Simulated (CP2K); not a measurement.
# C3H7B (SMILES BC(=C)C): a chain of runs

Aim: a structure relaxation (PM6), then a short trajectory (PM6) of C3H7B. 

The results are computed with CP2K 2026.2.

3 further runs of the same task are left out: 1 that didn't finish, 2 set aside as unsound or not needed.

## Step 1: The structure to begin with

The species is C3H7B (11 atoms), meant as a singlet with charge 0. As SMILES, `BC(=C)C`. The coordinates come from a GFN2-xTB relaxation. The run starts from this shape.

Bond lengths: B1–C2 1.549 Å, C2–C3 1.338 Å, C2–C4 1.505 Å, B1–H5 1.170 Å, B1–H6 1.169 Å, C3–H7 1.081 Å, C3–H8 1.077 Å, C4–H9 1.089 Å, C4–H10 1.089 Å, C4–H11 1.089 Å. Some angles: B1–C2–C3 121.3°, B1–C2–C4 119.4°, C3–C2–C4 119.3°, C2–B1–H5 120.4°, C2–B1–H6 119.8°, C2–C3–H7 122.5°, C2–C3–H8 121.6°, C2–C4–H9 110.0°, C2–C4–H10 109.9°, C2–C4–H11 111.8°.

## Step 2: A geometry optimisation at PM6 (run 1)

File job.inp:

```
&GLOBAL
   PROJECT job
   RUN_TYPE GEO_OPT
   PRINT_LEVEL LOW
&END

&FORCE_EVAL
   METHOD Quickstep
   &DFT
      CHARGE 0
      MULTIPLICITY 1
      ! Quickstep
      &QS
         METHOD PM6
         EPS_DEFAULT 1.0E-10
         &SE
            &COULOMB
               CUTOFF [angstrom] 50
               RC_RANGE [angstrom] 0
            &END
            &EXCHANGE
               CUTOFF [angstrom] 50
               RC_RANGE [angstrom] 0
            &END
         &END
      &END
      ! no periodic images
      &POISSON
         PERIODIC NONE
         POISSON_SOLVER ANALYTIC
      &END
      &SCF
         SCF_GUESS ATOMIC
         EPS_SCF 1.0E-07
         MAX_SCF 80
         ADDED_MOS 4
         &DIAGONALIZATION
            ALGORITHM STANDARD
         &END
         &MIXING
            METHOD DIRECT_P_MIXING
            ALPHA 0.4
         &END
      &END
      &PRINT
         &MOMENTS
            PERIODIC F
            REFERENCE COM
            MAX_MOMENT 1
         &END
         &MULLIKEN OFF
         &END
         &HIRSHFELD OFF
         &END
      &END
   &END
   ! atoms, cell and kinds
   &SUBSYS
      ! vacuum box
      &CELL
         ABC [angstrom] 17.7 19.9 20
         PERIODIC NONE
      &END
      &COORD
         B     -0.583920     1.395980     0.482510
         C      0.003460    -0.002950     0.170570
         C      0.357810    -0.841760     1.151430
         C      0.175650    -0.429210    -1.263020
         H     -0.906310     2.110360    -0.385840
         H     -0.705620     1.740720     1.592880
         H      0.765330    -1.824300     0.957460
         H      0.250590    -0.573750     2.189260
         H     -0.785300    -0.408910    -1.774880
         H      0.835750     0.265590    -1.780420
         H      0.592550    -1.431770    -1.339950
      &END
      &TOPOLOGY
         &CENTER_COORDINATES
         &END
      &END
   &END
&END

&MOTION
   &GEO_OPT
      OPTIMIZER BFGS
      MAX_ITER 100
      MAX_FORCE 4.5E-04
      RMS_FORCE 3.0E-04
   &END
   ! extra output
   &PRINT
      &TRAJECTORY
         &EACH
            GEO_OPT 1
         &END
      &END
      &FORCES ON
         &EACH
            GEO_OPT 1
         &END
      &END
      &RESTART OFF
      &END
      &RESTART_HISTORY OFF
      &END
   &END
&END
```

Run with:

```console
$ OMP_NUM_THREADS=1 cp2k.psmp -i job.inp > job.out 2>&1
```

Output:

```text
CP2K| version string:                                       CP2K version 2026.2
[...]
 GLOBAL| Method name                                                        CP2K
[...]
 GLOBAL| Run type                                                        GEO_OPT
[...]
                             - Atoms:                                         11
[...]
                             - Spherical basis functions:                     23
[...]
 Number of electrons:                                                         22
[...]
     1 P_Mix/Diag. 0.40E+00    0.0     0.77155051       -12.3910583479 -1.24E+01
[...]
  *** SCF run converged in    20 steps ***
[...]
 ENERGY| Total FORCE_EVAL ( QS ) energy [hartree]            -18.990675847556037
[...]
 OPT| Step number                                                              0
[...]
 OPT| Total energy [hartree]                                      -18.9906758476
[...]
 OPT| Step number                                                              7
[...]
 OPT| Total energy [hartree]                                      -18.9923962995
[...]
 OPT| Step number                                                              8
[...]
 OPT| Total energy [hartree]                                      -18.9923964770
[...]
 ***                    GEOMETRY OPTIMIZATION COMPLETED                      ***
[...]
    10 DIIS/Diag.  0.72E-07    0.0     0.00000008       -18.9923964770 -6.71E-13
  *** SCF run converged in    10 steps ***
  Core-core repulsion energy [eV]:                           1318.63530109402222
  Core Hamiltonian energy [eV]:                              -800.51215773319507
  Two-electron integral energy [eV]:                        -2069.86506850712567
  Electronic energy [eV]:                                   -1835.44469198675779
  Total energy [eV]:                                         -516.80939089273568
  Atomic reference energy [eV]:                               517.80160669857912
  Heat of formation [kcal/mol]:                                22.88104186307896
[...]
 SE_DIPOLE| Moment [Debye]         -0.22146498       0.54147251       0.29661113
 SE_DIPOLE| Derivative [a.u.]       0.00000000       0.00000000       0.00000000
 ENERGY| Total FORCE_EVAL ( QS ) energy [hartree]            -18.992396477043410
[...]
```

Run time: 0.48 s. Hardware: 1 thread of Arm Neoverse V1, shared host.

Steps, from the record of the run:

```csv
step,energy from the first frame kept (eV),largest force (eV/Å)
1,0.0000,0.3525
2,-0.0072,0.0831
3,-0.0105,0.1253
4,-0.0153,0.1466
5,-0.0161,0.0601
6,-0.0163,0.0316
7,-0.0164,0.0094
8,-0.0164,0.0031
9,-0.0164,0.0031
```

After the run. Bond lengths: B1–C2 1.552 Å, C2–C3 1.335 Å, C2–C4 1.487 Å, B1–H5 1.183 Å, B1–H6 1.184 Å, C3–H7 1.082 Å, C3–H8 1.082 Å, C4–H9 1.100 Å, C4–H10 1.100 Å, C4–H11 1.098 Å. Some angles: B1–C2–C3 118.6°, B1–C2–C4 117.1°, C3–C2–C4 124.3°, C2–B1–H5 119.6°, C2–B1–H6 119.2°, C2–C3–H7 124.0°, C2–C3–H8 123.4°, C2–C4–H9 111.2°, C2–C4–H10 111.2°, C2–C4–H11 113.2°.

## Step 3: Molecular dynamics at PM6 (NVT dynamics, thermostat CSVR) (run 2)

File calc.inp:

```
&GLOBAL
    PROJECT calc
    RUN_TYPE MD
    PRINT_LEVEL LOW
    SEED 932
&END GLOBAL

&FORCE_EVAL
    METHOD QUICKSTEP
    &DFT
        &QS
            METHOD PM6
            EPS_DEFAULT 1.0E-10
            &SE
                &COULOMB
                    CUTOFF [angstrom] 50
                    RC_RANGE [angstrom] 0
                &END COULOMB
                &EXCHANGE
                    CUTOFF [angstrom] 50
                    RC_RANGE [angstrom] 0
                &END EXCHANGE
            &END SE
        &END QS
        &POISSON
            PERIODIC NONE
            POISSON_SOLVER ANALYTIC
        &END POISSON
        &SCF
            SCF_GUESS ATOMIC
            EPS_SCF 1.0E-07
            MAX_SCF 80
            ADDED_MOS 4
            &DIAGONALIZATION
                ALGORITHM STANDARD
            &END DIAGONALIZATION
            &MIXING
                METHOD DIRECT_P_MIXING
                ALPHA 0.4
            &END MIXING
        &END SCF
        &PRINT
            &MOMENTS
                PERIODIC F
                REFERENCE COM
                MAX_MOMENT 1
            &END MOMENTS
            &MULLIKEN OFF
            &END MULLIKEN
            &HIRSHFELD OFF
            &END HIRSHFELD
        &END PRINT
    &END DFT
    &SUBSYS
        &CELL
            ABC 17.7 19.9 20
            PERIODIC NONE
        &END CELL
        &COORD
            B      8.315201    11.170774    10.268931
            C      8.902857     9.768809     9.956373
            C      9.238451     8.975133    10.976046
            C      9.051051     9.401357     8.522959
            H      7.993122    11.881346     9.379508
            H      8.197273    11.508600    11.397112
            H      9.651824     7.981876    10.858882
            H      9.124774     9.259118    12.013918
            H      8.081802     9.426987     8.004137
            H      9.712955    10.105914     7.998812
            H      9.468754     8.396768     8.374700
        &END COORD
        &TOPOLOGY
            &CENTER_COORDINATES
            &END CENTER_COORDINATES
        &END TOPOLOGY
    &END SUBSYS
&END FORCE_EVAL

&MOTION
    &MD
        ENSEMBLE NVT
        STEPS 30
        TIMESTEP 1
        TEMPERATURE 100
        &THERMOSTAT
            TYPE CSVR
            REGION GLOBAL
            &CSVR
                TIMECON [fs] 50
            &END CSVR
        &END THERMOSTAT
    &END MD
    &PRINT
        &TRAJECTORY
            &EACH
                MD 1
            &END EACH
        &END TRAJECTORY
        &FORCES ON
            &EACH
                MD 1
            &END EACH
        &END FORCES
        &RESTART OFF
        &END RESTART
        &RESTART_HISTORY OFF
        &END RESTART_HISTORY
    &END PRINT
&END MOTION
```

Run with:

```console
$ OMP_NUM_THREADS=1 cp2k.psmp -i calc.inp > calc.out 2>&1
```

Output:

```text
CP2K| version string:                                       CP2K version 2026.2
[...]
 GLOBAL| Method name                                                        CP2K
[...]
 GLOBAL| Run type                                                             MD
[...]
                             - Atoms:                                         11
[...]
                             - Spherical basis functions:                     23
[...]
 Number of electrons:                                                         22
[...]
     1 P_Mix/Diag. 0.40E+00    0.0     0.77221253       -12.4086107039 -1.24E+01
[...]
  *** SCF run converged in    20 steps ***
[...]
 ENERGY| Total FORCE_EVAL ( QS ) energy [hartree]            -18.992396477051457
[...]
 MD| Step number                                                               1
[...]
    10 DIIS/Diag.  0.11E-06    0.0     0.00000008       -18.9906933620 -1.42E-13
  *** SCF run converged in    10 steps ***
  Core-core repulsion energy [eV]:                           1313.26015544912366
  Core Hamiltonian energy [eV]:                              -799.93698140484173
  Two-electron integral energy [eV]:                        -2060.17244163911846
  Electronic energy [eV]:                                   -1830.02320222440108
  Total energy [eV]:                                         -516.76304677527719
  Atomic reference energy [eV]:                               517.80160669857912
  Heat of formation [kcal/mol]:                                23.94976268513255
[...]
 SE_DIPOLE| Moment [Debye]         -0.30190433       0.47859268       0.31082660
 SE_DIPOLE| Derivative [a.u.]      -0.00015914       0.00001185       0.00002769
 ENERGY| Total FORCE_EVAL ( QS ) energy [hartree]            -18.990693361990466
[...]
 MD| Temperature [K]                             107.451118            77.574002
[...]
```

Wall time 0.95 s (1 thread of Arm Neoverse V1, shared host).

Step by step:

```csv
step,potential energy change (eV),largest force (eV/Å),temperature (K)
0,0.0000,0.0031,100
2,0.0352,1.1903,69
4,0.0543,1.4710,61
6,0.0445,0.8423,76
8,0.0769,0.8059,50
10,0.0666,0.9428,57
12,0.0234,0.3682,92
14,0.0419,1.0175,78
16,0.0497,0.9818,86
18,0.0379,0.5442,99
20,0.0743,1.5298,57
22,0.0738,1.8513,66
24,0.0424,0.9546,98
26,0.0579,0.8090,84
28,0.0561,1.0503,89
30,0.0463,0.5720,107
```

## Step 4: What came out

| quantity | value |
| --- | --- |
| run 1, PM6: total energy at the end | -18.99240 Eh |
| run 1, PM6: dipole moment | 0.66 D |
| run 1, PM6: heat of formation | 22.9 kcal/mol |
| run 2, PM6: potential energy of the last frame | -18.99069 Eh |

What this shows: The optimisation (run 1, PM6) took 8 steps. The run spans only 30 fs, so it is not equilibrated: the temperature averages 84 K over its second half, against 100 K at the start.
